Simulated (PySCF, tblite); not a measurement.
# C7H8Br radical: geometry, infrared bands and EPR parameters

Wanted: the infrared bands and EPR parameters of C7H8Br radical (`C[CH]/C(=C\Br)C1=CC1`), by calculation.

Programs: tblite 0.8.0 and PySCF 2.14.0, with density-fitted response routines of our own. Each step states its level of theory. These are calculated values for one molecule in the gas phase, unless marked as measured. Atoms count from 0, in the outputs and in this text.

## (1) Starting geometry

16 atoms, charge 0, multiplicity 2; geometry from: force field or distance geometry start.

Bonds of the start (Å): C0–C1 1.50, C1–C2 1.47, C2–C3 1.36, C3–Br4 1.86, C2–C5 1.39, C5–C6 1.30, C6–C7 1.44, C7–C5 1.43, C0–H8 1.09, C0–H9 1.09, C0–H10 1.11, C1–H11 1.08, C3–H12 1.08, C6–H13 1.06, C7–H14 1.07, C7–H15 1.07.

## (2) Relaxing the molecule with GFN2-xTB

Job settings and geometry (Å):

```
{"job": {"kind": "relax", "xc": "GFN2-xTB", "basis": "xTB"}, "charge": 0, "multiplicity": 2}
C     -1.490000    -1.425000    -0.313900
C     -1.481700     0.065400    -0.180300
C     -0.257400     0.808500     0.137400
C     -0.324700     2.131800     0.430600
Br    -1.816200     3.225000     0.584400
C      1.013200     0.237600     0.106100
C      2.310100     0.281500     0.240300
C      1.727100    -0.973100    -0.147900
H     -0.995900    -1.736100    -1.235100
H     -1.028500    -1.914600     0.546100
H     -2.537600    -1.774800    -0.360400
H     -2.404000     0.585000    -0.383700
H      0.572400     2.690400     0.667400
H      3.197500     0.818200     0.468800
H      1.670700    -1.742400     0.600400
H      1.837500    -1.268500    -1.171600
```

Started as:

```bash
OMP_NUM_THREADS=1 python probes_run.py task.json out
```

This one command runs all jobs of the session in turn.

**Question.** This job is followed by: GFN2-xTB harmonic vibrations, gas phase; UKS B3LYP, def2-TZVP-core on Br, pcH-1 on C H, non-relativistic, mean-field spin-orbit, GIAO. Predict these results of the whole session: strongest single infrared mode (GFN2-xTB); zero-point energy (GFN2-xTB); g(iso) (B3LYP); ⟨S²⟩; largest a(iso) (averaged by class); potential on the surface of density 0.002 e/bohr³, 1st and 99th percentile.

The runs gave:

| quantity | value |
| --- | --- |
| strongest single infrared mode (GFN2-xTB) | 3014 cm⁻¹, 76 km/mol |
| zero-point energy (GFN2-xTB) | 75.5 kcal/mol |
| g(iso) (B3LYP) | 2.00926 |
| ⟨S²⟩ | 0.790 (exact 0.75) |
| largest a(iso) (averaged by class) | 13C on C3, 74.5 MHz |
| potential on the surface of density 0.002 e/bohr³, 1st and 99th percentile | -0.43 V and 1.14 V |

What this shows: Relaxing lowered the energy by 0.472 eV in 40 steps; the close pair that moved most is C1–C2, from 1.467 to 1.381 Å. The lowest mode is imaginary (91i cm⁻¹), so the xTB geometry is not a minimum: the zero-point energy counts the real modes alone, and all values at this geometry belong to a saddle point. The strongest single mode, at 3014 cm⁻¹, moves mainly H14 and H15. GFN2-xTB is a fitted tight-binding method: band positions and strengths are rough. Its intensities can rank the bands wrongly. The largest spin populations lie on C3 (0.66 e), C1 (0.63 e). The isotropic g lies 6.9 ppt above the free-electron value. The hyperfine terms hold no scalar relativity, which the heavier nuclei need. These values are for one conformer; the search (at its own cheap level) found 2 more, at 0.95, 1.00 kcal/mol, and measured spectra average over such forms.

Wall time with 16 atoms in the input: PySCF, 5 min, on one thread of Arm Neoverse V2. The hosts were shared with other jobs, which can slow a run.
